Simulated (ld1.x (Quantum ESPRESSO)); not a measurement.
**Pseudopotential generation for Ge: TM, PBE**

Do these settings give a usable potential? It is generated, then checked for transferability, scattering, ghosts and hardness.

Program: ld1.x (Quantum ESPRESSO) 7.5. Reference atom: PBE, scalar-relativistic, spherical and spin-unpolarised. All values are calculated.

**1. The atom and the settings**

The settings as typed:

* element: germanium (Ge, Z = 32)
* type: norm-conserving Troullier–Martins (Kleinman–Bylander form)
* frozen core: [Ar] 3d10
* valence charge: 4
* reference configuration: 4s2 4p2
* partial waves: 4s (bound): rc 1.70 bohr; 4p (bound): rc 2.05 bohr; 4d channel at 0.5 Ry: rc 1.65 bohr
* local potential: all-electron potential smoothed inside 1.55 bohr (lloc = -1)
* core correction: Bessel-smoothed model core inside 0.85 bohr

The outer shells as boxes (Hund's rule for the drawing; the calculation is spin-unpolarised):

```
[Ar] core
3d [↑↓][↑↓][↑↓][↑↓][↑↓]
4s [↑↓]
4p [↑ ][↑ ][  ]
```

The nodes and maxima of the atom's own shells, from an earlier all-electron run, set the scale for the radii.

All-electron outer shells of the reference configuration (PBE, scalar-relativistic, ld1.x):

| shell | level (eV) | outermost node (bohr) | outermost maximum (bohr) |
| --- | --- | --- | --- |
| 3p | -115.62 | 0.23 | 0.54 |
| 3d | -29.31 | – | 0.50 |
| 4s | -11.73 | 0.77 | 1.75 |
| 4p | -3.90 | 0.82 | 2.22 |

**2. The generation run**

Input file Ge.in:

```
 &input
   title='Ge', zed=32., rel=1, dft='PBE', iswitch=3,
   config='[Ar] 3d10 4s2 4p2 4d-2',
   nld=3, rlderiv=2.25, eminld=-3.0, emaxld=5.0, deld=0.02
 /
 &inputp
   pseudotype=2, tm=.true., lloc=-1, rcloc=1.55,
   nlcc=.true., new_core_ps=.true., rcore=0.85,
   file_pseudopw='Ge.UPF', file_wfcaegen='ae.wfc', file_wfcncgen='nc.wfc', file_beta='beta', file_chi='chi'
 /
3
4S  1  0   2.00   0.00  1.70  1.70  0.0
4P  2  1   2.00   0.00  2.05  2.05  0.0
4D  3  2  -2.00   0.50  1.65  1.65  0.0
 &test
   configts(1)='4s2 4p2'
 /
```

Launch:

```sh
ld1.x < Ge.in > Ge.out
```

Output in Ge.out (without the banner and most projector matrices):

```text
     Program LD1 v.7.5
     --------------------------- All-electron run ----------------------------

     Ge
     scalar relativistic calculation

     atomic number is 32.00
     dft =PBE   lsd =0 sic =0 latt =0  beta=0.20 tr2=1.0E-14
     Exchange-correlation= PBE
                           (   1   4   3   4   0   0   0)
     mesh =1207 r(mesh) = 100.41023 a.u. xmin = -7.00 dx = 0.01250
     1 Ry =  13.60569312 eV, c = 137.03599908

     n l     nl                  e(Ry)          e(Ha)          e(eV)
     1 0     1S 1( 2.00)      -805.6314      -402.8157    -10961.1741
     2 0     2S 1( 2.00)      -100.8250       -50.4125     -1371.7939
     2 1     2P 1( 6.00)       -88.1036       -44.0518     -1198.7111
     3 0     3S 1( 2.00)       -12.3839        -6.1919      -168.4909
     3 1     3P 1( 6.00)        -8.4979        -4.2490      -115.6205
     3 2     3D 1(10.00)        -2.1543        -1.0772       -29.3109
     4 0     4S 1( 2.00)        -0.8622        -0.4311       -11.7311
     4 1     4P 1( 2.00)        -0.2863        -0.1431        -3.8953

     final scf error:  3.0E-15 reached in  36 iterations

     Etot =   -4197.669992 Ry,   -2098.834996 Ha,  -57112.209742 eV

     Ekin =    4273.695468 Ry,    2136.847734 Ha,   58146.589038 eV
     Encl =  -10116.689522 Ry,   -5058.344761 Ha, -137644.573051 eV
     Eh   =    1804.321722 Ry,     902.160861 Ha,   24549.047641 eV
     Exc  =    -158.997660 Ry,     -79.498830 Ha,   -2163.273369 eV

     normalization and overlap integrals

     s(1S/1S) =  1.000000  <r> =   0.0470  <r2> =    0.0030  r(max) =   0.0309
     s(2S/2S) =  1.000000  <r> =   0.2100  <r2> =    0.0520  r(max) =   0.1754
     s(2P/2P) =  1.000000  <r> =   0.1837  <r2> =    0.0414  r(max) =   0.1418
     s(3S/3S) =  1.000000  <r> =   0.6242  <r2> =    0.4495  r(max) =   0.5402
     s(3P/3P) =  1.000000  <r> =   0.6470  <r2> =    0.4929  r(max) =   0.5402
     s(3D/3D) =  1.000000  <r> =   0.7365  <r2> =    0.6969  r(max) =   0.5012
     s(4S/4S) =  1.000000  <r> =   2.1162  <r2> =    5.1841  r(max) =   1.7494
     s(4P/4P) =  1.000000  <r> =   2.8993  <r2> =   10.0650  r(max) =   2.2184

     ------------------------ End of All-electron run ------------------------

     --------------------- Generating NC pseudopotential ---------------------

      Generating local potential from pseudized AE potential:
      Matching radius rcloc =   1.5500

      Local pseudo, rcloc= 1.544 Estimated cut-off energy=    10.26 Ry

      Computing core charge for nlcc:

       r > 0.86 : true rho core
      Core charge pseudized with two Bessel functions
      Integrated core pseudo-charge :  20.07

      Wfc   4S  rcut= 1.706  Using Troullier-Martins method

      Wfc   4P  rcut= 2.032  Using Troullier-Martins method

      Wfc   4D  rcut= 1.664  Using Troullier-Martins method

     ------------------- End of pseudopotential generation -------------------

     [... the all-electron block is printed once more ...]


     Computing logarithmic derivative in   2.26038
     Computing logarithmic derivative in   2.26038
     Computing the partial wave expansion
     R is outside the sphere for l=    0 j= 0.00
     R is outside the sphere for l=    1 j= 0.00
     R is outside the sphere for l=    2 j= 0.00

     ---------------------- Testing the pseudopotential ----------------------

     Ge
     scalar relativistic calculation

     atomic number is 32.00   valence charge is  4.00
     dft =PBE   lsd =0 sic =0 latt =0  beta=0.20 tr2=1.0E-14
     mesh =1207 r(mesh) = 100.41023 xmin = -7.00 dx = 0.01250

     n l     nl             e AE (Ry)        e PS (Ry)    De AE-PS (Ry)
     1 0     4S   1( 2.00)       -0.86222       -0.86223        0.00000
     2 1     4P   1( 2.00)       -0.28630       -0.28630        0.00000

     eps = 3.8E-17  iter =  4

     Etot =   -4197.669992 Ry,   -2098.834996 Ha,  -57112.209742 eV
     Etotps =   -64.097105 Ry,     -32.048552 Ha,    -872.085540 eV

     Ekin =       2.588342 Ry,       1.294171 Ha,      35.216189 eV
     Encl =     -15.373929 Ry,      -7.686965 Ha,    -209.172961 eV
     Ehrt =       5.817690 Ry,       2.908845 Ha,      79.153700 eV
     Ecxc =     -58.976839 Ry,     -29.488419 Ha,    -802.420767 eV
     (Ecc =     -56.393563 Ry,     -28.196781 Ha,    -767.273511 eV)
     Epseu=       1.847631 Ry,       0.923815 Ha,      25.138298 eV

     ---------------------- End of pseudopotential test ----------------------
```

Run time: 1.5 s. Hardware: 1 thread of Neoverse-V1, shared host. This counts the later configuration tests of the new file too.

Partial waves on a coarse radial grid (AE all-electron, PS pseudo):

```csv
r (bohr),4s AE,4s PS
0.103,0.1643,0.0204
0.205,0.1215,0.0420
0.308,-0.1582,0.0667
0.410,-0.3253,0.0957
0.513,-0.3339,0.1313
0.615,-0.2342,0.1746
0.718,-0.0808,0.2279
0.820,0.0847,0.2908
0.923,0.2433,0.3634
1.025,0.3811,0.4412
1.128,0.4966,0.5208
1.230,0.5870,0.5942
1.332,0.6553,0.6565
1.435,0.7043,0.7043
1.538,0.7360,0.7360
1.640,0.7531,0.7531
1.743,0.7583,0.7583
1.845,0.7537,0.7537
1.948,0.7412,0.7412
2.050,0.7226,0.7226
2.153,0.6992,0.6992
2.255,0.6725,0.6725
2.358,0.6431,0.6431
2.460,0.6124,0.6124
2.562,0.5808,0.5808
2.665,0.5486,0.5486
```

**3. Transferability test**

Input file Ge.test.in:

```
 &input
   title='Ge', zed=32., rel=1, dft='PBE', iswitch=2,
   config='[Ar] 3d10 4s2 4p2 4d-2'
 /
 &test
   file_pseudo='Ge.UPF', nconf=8,
   configts(1)='4s2 4p2',
   configts(2)='4s2 4p1',
   configts(3)='4s2 4p0',
   configts(4)='4s1 4p0',
   configts(5)='4s1 4p3',
   configts(6)='4s1 4p2',
   configts(7)='4s2 4p1.5',
   configts(8)='4s0 4p4'
 /
```

Launch:

```sh
ld1.x < Ge.test.in > Ge.test.out
```

Ge.test.out, the pseudopotential blocks:

```text
     ---------------------- Testing the pseudopotential ----------------------

     Ge
     scalar relativistic calculation

     atomic number is 32.00   valence charge is  4.00
     dft =PBE   lsd =0 sic =0 latt =0  beta=0.20 tr2=1.0E-14
     mesh =1207 r(mesh) = 100.41023 xmin = -7.00 dx = 0.01250

     n l     nl             e AE (Ry)        e PS (Ry)    De AE-PS (Ry)
     1 0     4S   1( 2.00)       -0.86222       -0.86223        0.00000
     2 1     4P   1( 2.00)       -0.28630       -0.28630        0.00000

     eps = 2.3E-15  iter =  3

     Etot =   -4197.669992 Ry,   -2098.834996 Ha,  -57112.209742 eV
     Etotps =   -64.097105 Ry,     -32.048553 Ha,    -872.085545 eV

     Ekin =       2.588342 Ry,       1.294171 Ha,      35.216185 eV
     Encl =     -15.373929 Ry,      -7.686965 Ha,    -209.172961 eV
     Ehrt =       5.817690 Ry,       2.908845 Ha,      79.153701 eV
     Ecxc =     -58.976839 Ry,     -29.488419 Ha,    -802.420767 eV
     (Ecc =     -56.393563 Ry,     -28.196781 Ha,    -767.273511 eV)
     Epseu=       1.847631 Ry,       0.923815 Ha,      25.138298 eV

     ---------------------- End of pseudopotential test ----------------------

     ---------------------- Testing the pseudopotential ----------------------

     Ge
     [...]
     n l     nl             e AE (Ry)        e PS (Ry)    De AE-PS (Ry)
     1 0     4S   1( 2.00)       -1.45956       -1.46079        0.00122
     2 1     4P   1( 1.00)       -0.82628       -0.82702        0.00074

     eps = 2.6E-15  iter =  7

     Etot =   -4197.122869 Ry,   -2098.561434 Ha,  -57104.765750 eV
     Etotps =   -63.549681 Ry,     -31.774841 Ha,    -864.637464 eV
     dEtot_ae =       0.547123 Ry
     dEtot_ps =       0.547424 Ry,   Delta E=      -0.000301 Ry

     [...]
     ---------------------- End of pseudopotential test ----------------------

     ---------------------- Testing the pseudopotential ----------------------

     Ge
     [...]
     n l     nl             e AE (Ry)        e PS (Ry)    De AE-PS (Ry)
     1 0     4S   1( 2.00)       -2.14976       -2.15619        0.00643  !
     2 1     4P   1( 0.00)       -1.45571       -1.46040        0.00469

     eps = 3.9E-17  iter =  7

     Etot =   -4195.988126 Ry,   -2097.994063 Ha,  -57089.326796 eV
     Etotps =   -62.412478 Ry,     -31.206239 Ha,    -849.165018 eV
     dEtot_ae =       1.681865 Ry
     dEtot_ps =       1.684628 Ry,   Delta E=      -0.002762 Ry

     [...]
     ---------------------- End of pseudopotential test ----------------------

     ---------------------- Testing the pseudopotential ----------------------

     Ge
     [...]
     n l     nl             e AE (Ry)        e PS (Ry)    De AE-PS (Ry)
     1 0     4S   1( 1.00)       -2.97339       -2.99782        0.02442  !
     2 1     4P   1( 0.00)       -2.20993       -2.22841        0.01848  !

     eps = 1.6E-18  iter =  7

     Etot =   -4193.431031 Ry,   -2096.715516 Ha,  -57054.535744 eV
     Etotps =   -59.840801 Ry,     -29.920401 Ha,    -814.175578 eV
     dEtot_ae =       4.238961 Ry
     dEtot_ps =       4.256304 Ry,   Delta E=      -0.017343 Ry

     [...]
     ---------------------- End of pseudopotential test ----------------------

     ---------------------- Testing the pseudopotential ----------------------

     Ge
     [...]
     n l     nl             e AE (Ry)        e PS (Ry)    De AE-PS (Ry)
     1 0     4S   1( 1.00)       -0.93246       -0.93418        0.00172
     2 1     4P   1( 3.00)       -0.33685       -0.33706        0.00021

     eps = 1.1E-15  iter =  7

     Etot =   -4197.084042 Ry,   -2098.542021 Ha,  -57104.237489 eV
     Etotps =   -63.510356 Ry,     -31.755178 Ha,    -864.102412 eV
     dEtot_ae =       0.585950 Ry
     dEtot_ps =       0.586749 Ry,   Delta E=      -0.000800 Ry

     [...]
     ---------------------- End of pseudopotential test ----------------------

     ---------------------- Testing the pseudopotential ----------------------

     Ge
     [...]
     n l     nl             e AE (Ry)        e PS (Ry)    De AE-PS (Ry)
     1 0     4S   1( 1.00)       -1.53157       -1.53533        0.00376
     2 1     4P   1( 2.00)       -0.88375       -0.88539        0.00164

     eps = 3.2E-15  iter = 10

     Etot =   -4196.482228 Ry,   -2098.241114 Ha,  -57096.049396 eV
     Etotps =   -62.907710 Ry,     -31.453855 Ha,    -855.902993 eV
     dEtot_ae =       1.187763 Ry
     dEtot_ps =       1.189396 Ry,   Delta E=      -0.001632 Ry

     [...]
     ---------------------- End of pseudopotential test ----------------------

     ---------------------- Testing the pseudopotential ----------------------

     Ge
     [...]
     n l     nl             e AE (Ry)        e PS (Ry)    De AE-PS (Ry)
     1 0     4S   1( 2.00)       -1.14653       -1.14685        0.00031
     2 1     4P   1( 1.50)       -0.54268       -0.54283        0.00016

     eps = 6.6E-15  iter =  9

     Etot =   -4197.464058 Ry,   -2098.732029 Ha,  -57109.407861 eV
     Etotps =   -63.891114 Ry,     -31.945557 Ha,    -869.282891 eV
     dEtot_ae =       0.205934 Ry
     dEtot_ps =       0.205991 Ry,   Delta E=      -0.000057 Ry

     [...]
     ---------------------- End of pseudopotential test ----------------------

     ---------------------- Testing the pseudopotential ----------------------

     Ge
     [...]
     n l     nl             e AE (Ry)        e PS (Ry)    De AE-PS (Ry)
     1 0     4S   1( 0.00)       -0.99555       -0.99931        0.00376
     2 1     4P   1( 4.00)       -0.38263       -0.38316        0.00053

     eps = 2.6E-15  iter =  7

     Etot =   -4196.479660 Ry,   -2098.239830 Ha,  -57096.014458 eV
     Etotps =   -62.903575 Ry,     -31.451787 Ha,    -855.846733 eV
     dEtot_ae =       1.190331 Ry
     dEtot_ps =       1.193531 Ry,   Delta E=      -0.003199 Ry

     [...]
     ---------------------- End of pseudopotential test ----------------------
```

The tests as a table, with energies relative to 4s2 4p2.

| valence configuration | charge | ΔE all-electron (eV) | error AE − PS (meV) |
| --- | --- | --- | --- |
| 4s2 4p1 | +1 | 7.444 | -4.1 |
| 4s2 4p0 | +2 | 22.883 | -38 |
| 4s1 4p0 | +3 | 57.674 | -236 |
| 4s1 4p3 | 0 | 7.972 | -11 |
| 4s1 4p2 | +1 | 16.160 | -22 |
| 4s2 4p1.5 | +0.5 | 2.802 | -0.8 |
| 4s0 4p4 | 0 | 16.195 | -44 |

**4. Does it scatter like the atom?**

Taken from the files of the generation run. The phase is arctan(r·u′/u) with u = r·R, unwrapped, with energies in Ry. A pole is an energy at which the radial function vanishes at the test radius. The pseudo phase is shifted by a multiple of π to meet the all-electron one at the reference energy. Levels narrower than the energy grid can be missing from the poles. The last column is the largest difference on the grid between −1 and +1 Ry.

| channel | radius (bohr) | reference (Ry) | poles AE | poles PS | window around the reference with phases within 0.05 rad (Ry) | largest difference near zero (rad) |
| --- | --- | --- | --- | --- | --- | --- |
| s | 2.26 | -0.86 | 0.89 | 0.73, 2.42 | below 1.2 | 0.024 |
| p | 2.26 | -0.29 | 2.23 | 2.05 | below 3.1 | 0.008 |
| d | 2.26 | 0.50 | -2.10, 4.58 | 3.33 | -1.7 to 1.2 | 0.016 |

Phases (rad) along the scan:

```csv
E (Ry),s AE,s PS,d AE,d PS
-3.00,1.205,1.203,1.304,-1.808
-2.52,1.127,1.124,1.242,-1.825
-2.04,0.981,0.977,-1.687,-1.847
-1.56,0.628,0.623,-1.835,-1.873
-1.08,-0.294,-0.296,-1.888,-1.909
-0.60,-1.074,-1.075,-1.947,-1.959
-0.12,-1.357,-1.363,-2.029,-2.035
0.36,-1.487,-1.499,-2.165,-2.166
0.84,-1.565,-1.589,-2.429,-2.436
1.32,-1.620,-1.684,-3.004,-3.093
1.80,-1.667,-2.169,-3.787,-3.968
2.28,-1.711,-4.667,-4.231,-4.389
2.76,-1.758,-4.778,-4.438,-4.581
3.24,-1.815,-4.837,-4.552,-4.694
3.72,-1.891,-4.890,-4.625,-4.781
4.20,-2.010,-4.951,-4.678,-4.863
4.68,-2.227,-5.034,-4.721,-4.959
```

**5. Plane-wave convergence, by spherical Bessel functions**

This step uses the generator's waves and projectors in a separate script. Basis: spherical Bessel functions vanishing at 20 bohr, q² up to the cutoff; potential fixed at the reference.

All-electron valence levels (Ry): 4s -0.8622, 4p -0.2863. The lowest levels of each channel (Ry) by cutoff; the last column sums, over occupied levels, occupation times the distance from the level at 400 Ry. A positive value at high cutoff is not a bound level.

```csv
cutoff (Ry),s #1,p #1,d #1,f #1,Σ f·Δε (mRy)
8,-0.8221,-0.2823,0.0470,0.1080,88.2
12,-0.8506,-0.2838,0.0354,0.1080,28.2
15,-0.8563,-0.2853,0.0297,0.1080,13.9
18,-0.8586,-0.2859,0.0274,0.1080,8.0
21,-0.8587,-0.2861,0.0272,0.1080,7.4
25,-0.8589,-0.2862,0.0243,0.1080,6.9
35,-0.8611,-0.2863,-0.1132,0.1080,2.4
40,-0.8618,-0.2863,-0.6192,0.1080,0.9
50,-0.8621,-0.2863,-3.9412,0.1080,0.3
400,-0.8622,-0.2863,-14.3411,0.1080,0.0
```

The sum stays within 10 mRy from 18 Ry and within 1 mRy from 40 Ry. The sum leaves out empty levels, which can need more. Ghost test: ghost state, bound below the all-electron valence or empty levels of the same l: d at -195.1 eV.

**6. Results**

| quantity | value |
| --- | --- |
| cutoffs for 10 and 1 mRy, occupied levels | 18 Ry and 40 Ry |
| bound ghosts | d at -195.12 eV |
| largest test error (AE − PS) | -236 meV, for 4s1 4p0 |
| largest phase difference near zero energy, channels read | 0.024 rad |

A bound ghost (d) makes it unfit for use: electrons can fall into a state that the atom doesn't have. By total energies transferability is poor: the largest error is 236 meV on 57.7 eV, for 4s1 4p0. That test lies far up in energy; among those under 40 eV, nearer to bonding, the largest error is 44 meV. It counts as soft on the atom at that tolerance, with 18 Ry needed at the looser tolerance. The slowest occupied level is 4s: taken alone it needs 40 Ry to come within 1 mRy, against 15 Ry for 4p. Near zero energy the phases of the channels with partial waves agree within 0.024 rad.
